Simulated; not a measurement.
# PC3: from a guess to a relaxed structure, part 3 of 3

Where does this trial cell of PC3 go when cell and atoms are let free?

DFT PBE, scalar-relativistic, plane waves, PAW.

## 6. Full relaxation

The end of the coarse run is made exact in the group found at a tolerance of 0.06 Å and reduced to its primitive cell.

Input file input.yaml:

```yaml
crystal:
  lattice:
    - [3.2646475831, 0.0, 0.0]
    - [0.0, 3.2646475831, 0.0]
    - [0.0, 0.0, 3.2646475831]
  atoms:
    - { symbol: P, position: [0.0, 0.0, 0.0] }
    - { symbol: C, position: [0.0, 0.5, 0.5] }
    - { symbol: C, position: [0.5, 0.0, 0.5] }
    - { symbol: C, position: [0.5, 0.5, 0.0] }
basis:
  ecutwfc: 420
kpoints:
  mp_grid: { grid: [14, 14, 14] }
hamiltonian:
  xc: pbe
scf:
  occupations: { method: gaussian, width: 0.1 }
output:
  forces: true
  stress: true
  eigenvalues: true
  write_density: true
  write_potential: true
  elf: true
  volumetric_format: npy
relax:
  adjacent_minimum: "off"
  f_tol: 0.01
  max_steps: 80
  cell: { stress_tol: 0.05 }
```

The run is started by

```console
$ dft run input.yaml --threads 1 --pin off --max-ram 2560MiB --backend cpu --events-out ev --progress --plain --runs-dir out
```

Standard output:

```text
Warning: RAYON_NUM_THREADS=1 ignored (pool sized by the plan → 1); use --threads N
Engine: dft, x86_64-unknown-linux-gnu
Pseudopotentials: kind: paw
Pseudopotential: P, paw, valence charge 5, recommended cutoff 420 eV (normal), P.paw
Pseudopotential: C, paw, valence charge 4, recommended cutoff 420 eV (normal), C.paw
Functional definition: PBE
  parameter kappa = 0.804
  parameter beta = 0.06672455060314922
  exchange = pbe_x(kappa = kappa, mu = beta*pi^2/3)
  correlation = pbe_c(beta = beta)
Crystal: 4 atoms, lattice volume = 34.794 Å³
Basis set: ecut = 420 eV, 691 PW (Γ), exchange–correlation on 48×48×48 points (8 copies of the dense FFT grid, shifted against one another)
Bands: 13, of which v1, the nominal top of the filled ones, is band 9 counted from 1 (8 counted from 0)
Symmetry: 48 space group operations
Space group: Pm-3m (ITA 221), of the structure as read, at distance tolerance 3.3e-5 Å
k-points: 120 of 2744
Non-local potential: P, projectors of the file, l = 0: 2, l = 1: 2, l = 2: 2
Non-local potential: C, projectors of the file, l = 0: 2, l = 1: 2, l = 2: 1
PAW form: soft (Blöchl's): semilocal exchange-correlation on the pseudo side does not see the compensation charge
PAW one-centre angular grid: P, 110 points (default); XC on 64 Gauss nodes
PAW one-centre angular grid: C, 110 points (default); XC on 64 Gauss nodes
Initial density: superposition of atomic densities (neutral atoms: chi_scale 0, normalization atom), corrected by the library's trained network
Initial wavefunctions: pseudopotential atomic-orbital guess
Functional: x = pbe(κ = 0.804, μ = 0.2195149727645171), c = pbe(β = 0.06672455060314922)
SCF iter   1: F=—  HF=-1494.532872 eV  |F-HF|=—  |Δ(HF+E_count)|=         —  Δρ=2.79e-3  dr2=8.77e-4  ethr=1.77e-3  ⟨swp⟩=5.2  Hψ=9141  notcnv=0
preconditioner: auto → none  [metal: Δε(μ)=0.024 eV  Ē_g=9.306 eV  σ=0.100 eV  W_gap=0.14  n_scr=6 (ndim 8)  ℏωp=26.0 eV  f_vac=0.000  D(μ)=2.00/eV (n_scr^D=18)  sad-step TF]
SCF iter   2: F=—  HF=-1494.532908 eV  |F-HF|=—  |Δ(HF+E_count)|=   3.55e-5  Δρ=1.59e-3  dr2=3.06e-4  ethr=5.16e-6  ⟨swp⟩=2.3  Hψ=3101  notcnv=0
SCF iter   3: F=—  HF=-1494.533400 eV  |F-HF|=—  |Δ(HF+E_count)|=   4.92e-4  Δρ=2.73e-4  dr2=1.71e-5  ethr=1.80e-6  ⟨swp⟩=2.6  Hψ=2599  notcnv=0
SCF iter   4: F=—  HF=-1494.533388 eV  |F-HF|=—  |Δ(HF+E_count)|=   1.13e-5  Δρ=9.11e-5  dr2=1.55e-6  ethr=1.01e-7  ⟨swp⟩=2.0  Hψ=2353  notcnv=0
iter 5 did not close the SCF: its close was put off for the readings that it lacked (scf_convergence_deferred on its scf_iter line)
SCF iter   5: F=-1494.533389 eV  HF=-1494.533389 eV  |F-HF|=5.13e-8  |Δ(HF+E_count)|=   6.39e-7  Δρ=2.00e-5  dr2=9.65e-8  ethr=9.13e-9  ⟨swp⟩=2.0  Hψ=2497  notcnv=0
SCF iter   6: F=-1494.533389 eV  HF=-1494.533389 eV  |F-HF|=6.73e-9  |Δ(HF+E_count)|=   2.92e-8  Δρ=7.15e-6  dr2=1.30e-8  ethr=5.68e-10  ⟨swp⟩=6.3  Hψ=9553  notcnv=0
SCF 1 converged in 6 iterations: F = -1494.533389 eV  dr2 = 1.30e-8
relax step   1: F+E_penalty+E_count = -1494.53338898 eV  Δ(F+E_penalty+E_count) = +0.000e0 eV  max|allowed force component| = 1.742e-29 eV/Å  Δτ_max = 0.0000 Å  P = -0.778 GPa  Ω = 34.794 Å³  (6 SCF iters, dr2 threshold 1.00e-7 eV, accepted)
Crystal: 4 atoms, lattice volume = 34.692 Å³
Initial density: handed on by an earlier stage of this run
Initial wavefunctions: those handed on with the density
iter 1 solved again at ethr=1.32e-7 eV; its pass at ethr=3.10e-3 eV (dr2=2.25e-5 eV) is discarded
SCF iter   1: F=—  HF=-1494.534043 eV  |F-HF|=—  |Δ(HF+E_count)|=         —  Δρ=2.50e-4  dr2=2.09e-5  ethr=1.32e-7  ⟨swp⟩=2.3  Hψ=10500  notcnv=0
preconditioner: auto → none  [metal: Δε(μ)=0.019 eV  Ē_g=9.326 eV  σ=0.100 eV  W_gap=0.11  n_scr=6 (ndim 8)  ℏωp=26.0 eV  f_vac=0.000  D(μ)=1.99/eV (n_scr^D=18)]
SCF iter   2: F=—  HF=-1494.534030 eV  |F-HF|=—  |Δ(HF+E_count)|=   1.31e-5  Δρ=7.48e-5  dr2=1.70e-6  ethr=1.23e-7  ⟨swp⟩=2.2  Hψ=2486  notcnv=0
iter 3 did not close the SCF: its close was put off for the readings that it lacked (scf_convergence_deferred on its scf_iter line)
SCF iter   3: F=-1494.534029 eV  HF=-1494.534029 eV  |F-HF|=1.69e-8  |Δ(HF+E_count)|=   2.74e-7  Δρ=9.61e-6  dr2=1.28e-8  ethr=9.99e-9  ⟨swp⟩=2.7  Hψ=2554  notcnv=0
iter 4 did not close the SCF: its close was put off for the readings that it lacked (scf_convergence_deferred on its scf_iter line)
SCF iter   4: F=-1494.534029 eV  HF=-1494.534029 eV  |F-HF|=2.47e-10  |Δ(HF+E_count)|=   1.70e-8  Δρ=1.49e-6  dr2=3.61e-10  ethr=7.51e-11  ⟨swp⟩=2.3  Hψ=2639  notcnv=0
iter 5 did not close the SCF: its close was put off for the readings that it lacked (scf_convergence_deferred on its scf_iter line)
SCF iter   5: F=-1494.534029 eV  HF=-1494.534029 eV  |F-HF|=9.09e-13  |Δ(HF+E_count)|=  3.27e-10  Δρ=1.06e-7  dr2=1.38e-12  ethr=2.12e-12  ⟨swp⟩=2.6  Hψ=2628  notcnv=0
SCF iter   6: F=-1494.534029 eV  HF=-1494.534029 eV  |F-HF|=0.00e0  |Δ(HF+E_count)|=  1.14e-12  Δρ=7.16e-9  dr2=7.68e-15  ethr=1.00e-12  ⟨swp⟩=3.1  Hψ=5678  notcnv=0
SCF 2 converged in 6 iterations: F = -1494.534029 eV  dr2 = 7.68e-15
relax step   2: F+E_penalty+E_count = -1494.53402929 eV  Δ(F+E_penalty+E_count) = -6.403e-4 eV  max|allowed force component| = 8.176e-31 eV/Å  Δτ_max = 0.0000 Å  P = -0.394 GPa  Ω = 34.692 Å³  energy of the carried Pulay correction = +2.643e-4 eV  (6 SCF iters, dr2 threshold 4.00e-7 eV, accepted)
Crystal: 4 atoms, lattice volume = 34.587 Å³
iter 1 solved again at ethr=1.34e-7 eV; its pass at ethr=3.10e-3 eV (dr2=2.27e-5 eV) is discarded
SCF iter   1: F=—  HF=-1494.534441 eV  |F-HF|=—  |Δ(HF+E_count)|=         —  Δρ=2.50e-4  dr2=2.09e-5  ethr=1.34e-7  ⟨swp⟩=2.3  Hψ=10536  notcnv=0
preconditioner: auto → none  [metal: Δε(μ)=0.007 eV  Ē_g=9.346 eV  σ=0.100 eV  W_gap=0.04  n_scr=6 (ndim 8)  ℏωp=26.0 eV  f_vac=0.000  D(μ)=1.98/eV (n_scr^D=18)]
SCF iter   2: F=—  HF=-1494.534427 eV  |F-HF|=—  |Δ(HF+E_count)|=   1.40e-5  Δρ=7.45e-5  dr2=1.69e-6  ethr=1.23e-7  ⟨swp⟩=2.2  Hψ=2485  notcnv=0
iter 3 did not close the SCF: its close was put off for the readings that it lacked (scf_convergence_deferred on its scf_iter line)
SCF iter   3: F=-1494.534427 eV  HF=-1494.534427 eV  |F-HF|=1.72e-8  |Δ(HF+E_count)|=   2.65e-7  Δρ=9.74e-6  dr2=1.31e-8  ethr=9.92e-9  ⟨swp⟩=2.6  Hψ=2546  notcnv=0
iter 4 did not close the SCF: its close was put off for the readings that it lacked (scf_convergence_deferred on its scf_iter line)
SCF iter   4: F=-1494.534427 eV  HF=-1494.534427 eV  |F-HF|=2.59e-10  |Δ(HF+E_count)|=   1.73e-8  Δρ=1.50e-6  dr2=3.62e-10  ethr=7.68e-11  ⟨swp⟩=2.3  Hψ=2646  notcnv=0
iter 5 did not close the SCF: its close was put off for the readings that it lacked (scf_convergence_deferred on its scf_iter line)
SCF iter   5: F=-1494.534427 eV  HF=-1494.534427 eV  |F-HF|=9.09e-13  |Δ(HF+E_count)|=  3.36e-10  Δρ=1.08e-7  dr2=1.45e-12  ethr=2.13e-12  ⟨swp⟩=2.5  Hψ=2622  notcnv=0
SCF iter   6: F=-1494.534427 eV  HF=-1494.534427 eV  |F-HF|=4.55e-13  |Δ(HF+E_count)|=  9.09e-13  Δρ=6.42e-9  dr2=6.04e-15  ethr=1.00e-12  ⟨swp⟩=3.1  Hψ=5683  notcnv=0
SCF 3 converged in 6 iterations: F = -1494.534427 eV  dr2 = 6.04e-15
relax step   3: F+E_penalty+E_count = -1494.53442689 eV  Δ(F+E_penalty+E_count) = -3.976e-4 eV  max|allowed force component| = 1.857e-30 eV/Å  Δτ_max = 0.0000 Å  P = +0.005 GPa  Ω = 34.587 Å³  energy of the carried Pulay correction = +5.344e-4 eV  (6 SCF iters, dr2 threshold 3.88e-7 eV, accepted)
Initial wavefunctions: pseudopotential atomic-orbital guess (no wavefunctions were taken with the density)
iter 1 solved again at ethr=5.34e-8 eV; its pass at ethr=3.10e-3 eV (dr2=9.08e-6 eV) is discarded
SCF iter   1: F=—  HF=-1494.533913 eV  |F-HF|=—  |Δ(HF+E_count)|=         —  Δρ=2.71e-5  dr2=4.46e-8  ethr=5.34e-8  ⟨swp⟩=3.1  Hψ=14058  notcnv=0
SCF iter   2: F=—  HF=-1494.533904 eV  |F-HF|=—  |Δ(HF+E_count)|=   9.22e-6  Δρ=1.32e-5  dr2=7.64e-9  ethr=2.62e-10  ⟨swp⟩=2.0  Hψ=2482  notcnv=0
SCF iter   3: F=—  HF=-1494.533904 eV  |F-HF|=—  |Δ(HF+E_count)|=   2.42e-8  Δρ=2.14e-6  dr2=2.31e-10  ethr=4.49e-11  ⟨swp⟩=2.1  Hψ=2488  notcnv=0
iter 4 did not close the SCF: its close was put off for the readings that it lacked (scf_convergence_deferred on its scf_iter line)
SCF iter   4: F=-1494.533904 eV  HF=-1494.533904 eV  |F-HF|=2.73e-12  |Δ(HF+E_count)|=  7.11e-10  Δρ=1.71e-7  dr2=3.11e-12  ethr=1.36e-12  ⟨swp⟩=2.0  Hψ=2566  notcnv=0
iter 5 did not close the SCF: its close was put off for the readings that it lacked (scf_convergence_deferred on its scf_iter line)
SCF iter   5: F=-1494.533904 eV  HF=-1494.533904 eV  |F-HF|=2.27e-13  |Δ(HF+E_count)|=  3.18e-12  Δρ=1.81e-8  dr2=3.35e-14  ethr=1.00e-12  ⟨swp⟩=1.0  Hψ=1560  notcnv=0
iter 6 did not close the SCF: its close was put off for the readings that it lacked (scf_convergence_deferred on its scf_iter line)
SCF iter   6: F=-1494.533904 eV  HF=-1494.533904 eV  |F-HF|=2.27e-13  |Δ(HF+E_count)|=    0.00e0  Δρ=2.63e-9  dr2=6.39e-16  ethr=1.00e-12  ⟨swp⟩=1.0  Hψ=1560  notcnv=0
iter 7 did not close the SCF: its close was put off for the readings that it lacked (scf_convergence_deferred on its scf_iter line)
SCF iter   7: F=-1494.533904 eV  HF=-1494.533904 eV  |F-HF|=4.55e-13  |Δ(HF+E_count)|=  4.55e-13  Δρ=3.72e-10  dr2=7.46e-17  ethr=1.00e-12  ⟨swp⟩=1.0  Hψ=1560  notcnv=0
SCF iter   8: F=-1494.533904 eV  HF=-1494.533904 eV  |F-HF|=4.55e-13  |Δ(HF+E_count)|=  4.55e-13  Δρ=3.06e-11  dr2=1.92e-19  ethr=1.00e-12  ⟨swp⟩=1.3  Hψ=3642  notcnv=0
SCF 4 converged in 8 iterations: F = -1494.533904 eV  dr2 = 1.92e-19
relax step   4: F+E_penalty+E_count = -1494.53390382 eV  Δ(F+E_penalty+E_count) = +5.231e-4 eV  max|allowed force component| = 1.890e-30 eV/Å  Δτ_max = 0.0000 Å  P = -0.016 GPa  Ω = 34.587 Å³  stress off target by 1.58e-2 GPa  SCF on the basis re-selected at this cell (its energy is not comparable with the rows above)  (8 SCF iters)
basis re-selected at this cell: Δ(F+E_penalty+E_count) = +5.231e-4 eV, ΔP = -0.021 GPa vs the last step (what re-selecting the basis moved, of the pressure what is left beyond the Pulay correction that the steps carried, after the strain that the cell walked since its last selection, with what the two solves' SCF thresholds leave and, on support functions, any second-order correction that the steps lacked; it is no measure of the basis error at this ecutwfc). This SCF's stress stands 1.58e-2 GPa from its target on what of the cell is left free (relax.cell.stress_tol is 5.00e-2 GPa) and its largest allowed force component is 1.89e-30 eV/Å (relax.f_tol is 1.00e-2 eV/Å): within both
SCF converged after 8 iterations
Free energy (F): -1494.533904 eV
Harris-Foulkes:  -1494.533904 eV  (|F-HF|=4.55e-13)
Internal energy: -1494.524028 eV  (E = F + TS)
E sigma→0 (E₀):  -1494.528966 eV
Entropy (-TS):   -0.009876 eV (-2.469 meV/atom)
Fermi energy:    11.328362 eV
--- Per-component energies (eV) ---
  E_band       = 74.067521
  E_kinetic    = 306.400208
  E_local      = -146.532177  (includes V_loc(G=0)·N_el)
  E_nonlocal   = 118.763179
  E_hartree    = 24.268272
  E_xc         = -200.721598
  E_vxc        = -233.127256  (∫ρ·V_xc dr)
  E_paw        = -860.957464  (= ΣΔE_a)
  E_vpaw       = -19.972983  (= ΣTr[D̂ρ^β])
  E_aug_tail   = 0.000007  (compensation charges beyond the density's cutoff)
  E_ewald      = -735.744454
  E_smearing   = -0.009876  (= −TS)
  E_closure    = 0.000000  (closes the sum)
  Σ components = -1494.533904   (vs F -1494.533904, Δ=0.00e0)
--- Forces (eV/Å), atoms counted from 1 ---
  atom   1  P      0.00000000     0.00000000    -0.00000000
  atom   2  C     -0.00000000     0.00000000     0.00000000
  atom   3  C      0.00000000    -0.00000000     0.00000000
  atom   4  C      0.00000000     0.00000000    -0.00000000
  max |Σ_I F_I| component: 3.68e-30 eV/Å
--- Stress (GPa, compression-positive) ---
       -0.015837       0.000000      -0.000000
        0.000000      -0.015837      -0.000000
       -0.000000      -0.000000      -0.015837
  P = ⅓ Tr σ = -0.0158 GPa (-0.158 kbar)
--- Band table (eV; the first three rows and the last of 120) ---
  k-point 0: bands = ["-6.9594", "4.5521", "4.5521", "4.5826", "4.5826", "4.5826", "6.4095", "12.6042", "12.6042", "12.6042", "13.9905", "13.9905", "13.9905"]
  k-point 1: bands = ["-6.8965", "3.2200", "4.5922", "4.6446", "4.6446", "5.4399", "6.9850", "12.4138", "12.4820", "12.4820", "13.8227", "13.8962", "13.8962"]
  k-point 2: bands = ["-6.7080", "1.8265", "4.7100", "4.8303", "4.8303", "5.7575", "8.3527", "11.9192", "12.0259", "12.0259", "13.3758", "13.8017", "13.8017"]
  k-point 119: bands = ["1.4356", "1.4356", "1.4356", "1.7613", "2.4471", "2.4471", "2.4471", "3.8031", "16.1248", "16.1248", "16.1248", "16.5687", "16.5687"]
--- Relaxed structure (3 steps of the walk, 3 accepted, 1 SCFs on fresh bases) ---
  F+E_penalty+E_count = -1494.53390382 eV   max|allowed force component| = 1.890e-30 eV/Å   (the final SCF, on the basis selected at the relaxed cell)
  cell:  # Å, volume = 34.5869 Å³
    - [3.2581448736263385, 2.5358077601098608e-33, 0.0]
    - [2.5358077601098608e-33, 3.2581448736263385, 0.0]
    - [-1.6049416203226965e-35, 0.0, 3.2581448736263385]
  atoms:
    - { symbol: P, position: [-1.216740983271159e-34, 1.9664500739783895e-35, 1.229031296236336e-36] }
    - { symbol: C, position: [1.2904828610461609e-34, 0.49999999999999994, 0.49999999999999994] }
    - { symbol: C, position: [0.49999999999999994, -9.832250369893773e-36, 0.49999999999999994] }
    - { symbol: C, position: [0.49999999999999994, 0.49999999999999994, 1.2290312962341001e-36] }
```

It took 33 s on 1 thread of Intel Xeon at 2.50GHz (Skylake/Cascade Lake), shared host; peak memory 0.37 GiB.

The steps of the relaxation:

| step | energy from step 1 (eV/cell) | largest force component (eV/Å) | pressure (GPa) | volume (Å³) |
| --- | --- | --- | --- | --- |
| 1 | 0.0000 | 0.0000 | -0.78 | 34.79 |
| 2 | -0.0006 | 0.0000 | -0.39 | 34.69 |
| 3 | -0.0010 | 0.0000 | 0.00 | 34.59 |
| 4 | -0.0005 | 0.0000 | -0.02 | 34.59 |

Step 1 is the start. Step 4 repeats the geometry before it on a plane-wave basis chosen anew for that cell, so its energy need not be comparable with the rows above.

|  | before | after | change |
| --- | --- | --- | --- |
| a (Å) | 3.265 | 3.258 | -0.2 % |
| b (Å) | 3.265 | 3.258 | -0.2 % |
| c (Å) | 3.265 | 3.258 | -0.2 % |
| volume (Å³/atom) | 8.70 | 8.65 | -0.6 % |
| shortest distance (Å) | 2.308 | 2.304 | -0.2 % |
| space group (0.01 Å) | Pm-3m | Pm-3m | same |

The run keeps the 48 symmetry operations of the start, so it could not have lowered the symmetry.

Density in a lattice plane of the grid's cell (edges 3.26 and 3.26 Å, at 0.000 of the third edge), which holds P and C.

Values in e/Å³, 12 rows by 12 columns:
```
0.20 0.37 0.63 0.54 0.33 0.22 0.19 0.22 0.33 0.54 0.63 0.37
0.57 0.63 0.63 0.48 0.35 0.30 0.29 0.30 0.35 0.48 0.63 0.63
0.56 0.54 0.48 0.44 0.47 0.55 0.60 0.55 0.47 0.44 0.48 0.54
0.33 0.33 0.35 0.47 0.73 1.06 1.19 1.06 0.73 0.47 0.35 0.33
0.20 0.22 0.30 0.55 1.06 1.52 1.58 1.52 1.06 0.55 0.30 0.22
0.17 0.19 0.29 0.60 1.19 1.58 1.48 1.58 1.19 0.60 0.29 0.19
0.20 0.22 0.30 0.55 1.06 1.52 1.58 1.52 1.06 0.55 0.30 0.22
0.33 0.33 0.35 0.47 0.73 1.06 1.19 1.06 0.73 0.47 0.35 0.33
0.56 0.54 0.48 0.44 0.47 0.55 0.60 0.55 0.47 0.44 0.48 0.54
0.57 0.63 0.63 0.48 0.35 0.30 0.29 0.30 0.35 0.48 0.63 0.63
0.20 0.37 0.63 0.54 0.33 0.22 0.19 0.22 0.33 0.54 0.63 0.37
0.03 0.20 0.57 0.56 0.33 0.20 0.17 0.20 0.33 0.56 0.57 0.20
```
Columns run along the first of these edges and rows up along the second, over one cell in 12 and 12 even steps from the bottom left corner. Atoms in the plane (fractional): P at (1.00, 0.00), C at (0.50, 0.50).

ELF in the same plane.

Values, 12 rows by 12 columns:
```
0.05 0.18 0.60 0.65 0.37 0.16 0.12 0.16 0.37 0.65 0.60 0.18
0.45 0.60 0.73 0.59 0.38 0.30 0.31 0.30 0.38 0.59 0.73 0.60
0.66 0.65 0.59 0.50 0.54 0.64 0.68 0.64 0.54 0.50 0.59 0.65
0.39 0.37 0.38 0.54 0.75 0.80 0.78 0.80 0.75 0.54 0.38 0.37
0.14 0.16 0.30 0.64 0.80 0.65 0.46 0.65 0.80 0.64 0.30 0.16
0.09 0.12 0.31 0.68 0.78 0.46 0.16 0.46 0.78 0.68 0.31 0.12
0.14 0.16 0.30 0.64 0.80 0.65 0.46 0.65 0.80 0.64 0.30 0.16
0.39 0.37 0.38 0.54 0.75 0.80 0.78 0.80 0.75 0.54 0.38 0.37
0.66 0.65 0.59 0.50 0.54 0.64 0.68 0.64 0.54 0.50 0.59 0.65
0.45 0.60 0.73 0.59 0.38 0.30 0.31 0.30 0.38 0.59 0.73 0.60
0.05 0.18 0.60 0.65 0.37 0.16 0.12 0.16 0.37 0.65 0.60 0.18
0.01 0.05 0.45 0.66 0.39 0.14 0.09 0.14 0.39 0.66 0.45 0.05
```
Columns run along the first of these edges and rows up along the second, over one cell in 12 and 12 even steps from the bottom left corner. Atoms in the plane (fractional): P at (1.00, 0.00), C at (0.50, 0.50).

Both are smooth fields of the valence electrons: close to the nuclei they are not physical.

Maxima of ELF outside the ion cores: 0.82 in the shell around C, 0.7 Å from C; 0.74 in the shell around P, 0.8 Å from P.

## 7. Changed: pseudopotentials.kind paw, pseudopotentials.source jth, ecutwfc left out

Input file input.yaml:

```yaml
crystal:
  lattice:
    - [3.2581448736, 0.0, 0.0]
    - [0.0, 3.2581448736, 0.0]
    - [0.0, 0.0, 3.2581448736]
  atoms:
    - { symbol: P, position: [0.0, 0.0, 0.0] }
    - { symbol: C, position: [0.0, 0.5, 0.5] }
    - { symbol: C, position: [0.5, 0.0, 0.5] }
    - { symbol: C, position: [0.5, 0.5, 0.0] }
kpoints:
  mp_grid: { grid: [14, 14, 14] }
hamiltonian:
  xc: pbe
  pseudopotentials: { kind: paw, source: jth }
scf:
  occupations: { method: gaussian, width: 0.1 }
output:
  forces: true
  eigenvalues: true
  stress: true
```

The run is started by

```console
$ dft run input.yaml --threads 1 --pin off --max-ram 2560MiB --backend cpu --events-out ev --progress --plain --runs-dir out
```

Standard output, shortened:

```text
Warning: <dir> the checks of this P dataset prove no rule for summing its radial tables, as where they were carried onto another mesh than they were made on, and Gregory's rule is taken, under which a leading mesh point left out moves its sums only by what lay on the interval it spanned. [...]
Warning: <dir> the checks of this C dataset prove no rule for summing its radial tables, as where they were carried onto another mesh than they were made on, and Gregory's rule is taken, under which a leading mesh point left out moves its sums only by what lay on the interval it spanned. [...]
Warning: RAYON_NUM_THREADS=1 ignored (pool sized by the plan → 1); use --threads N
[...]
[... 1 set-up line as earlier in the session ...]
[...]
Free energy (F): -1494.441348 eV
[...]
E sigma→0 (E₀):  -1494.436396 eV
Entropy (-TS):   -0.009905 eV (-2.476 meV/atom)
Fermi energy:    11.326449 eV
[...]
--- Forces (eV/Å), atoms counted from 1 ---
  atom   1  P     -0.00000000     0.00000000     0.00000000
  atom   2  C      0.00000000     0.00000000    -0.00000000
  atom   3  C     -0.00000000    -0.00000000    -0.00000000
  atom   4  C     -0.00000000    -0.00000000     0.00000000
[...]
--- Stress (GPa, compression-positive) ---
       -0.131538      -0.000000       0.000000
       -0.000000      -0.131538       0.000000
        0.000000       0.000000      -0.131538
  P = ⅓ Tr σ = -0.1315 GPa (-1.315 kbar)
--- Band table (eV; the first three rows and the last of 120) ---
  k-point 0: bands = ["-6.9629", "4.5490", "4.5490", "4.5832", "4.5832", "4.5832", "6.3990", "12.6061", "12.6061", "12.6061", "13.9887", "13.9887", "13.9888"]
[...]
```

It took 15 s on 1 thread of Intel Xeon at 2.50GHz (Skylake/Cascade Lake), shared host; peak memory 0.47 GiB.

```csv
run,ending,energy change,pressure (GPa),gap (eV),force (eV/Å),cycles,time
step 6,converged,-,0.0,0.00,0.00,-,33 s
variant,converged,not comparable,-0.1,0.00,0.00,7,15 s
```

Total energies don't compare across a change of potentials; pressure, gap, moments and forces, where computed, barely move.

## 8. Summary of results

What follows sums up all 3 parts. Changes of volume or cell count from the first structure of part 1.

| quantity | value |
| --- | --- |
| symmetry at the end (tolerance 0.05 Å) | space group Pm-3m (No. 221) |
| conventional cell | a = 3.258 Å, b = 3.258 Å, c = 3.258 Å, α = 90.00°, β = 90.00°, γ = 90.00° |
| volume | 8.65 Å³/atom |
| energy over the elements, black P | +3.49 eV/atom |
| gap on the mesh | none (metal) |

The space group Pm-3m (No. 221) is kept, and the volume per atom shrinks by 28.5 % from the first guess. The formation energy is positive, so the separate elements lie lower. No finished test with a distortion of lower symmetry is shown, so the end may be a saddle point. Other magnetic orders were not searched.
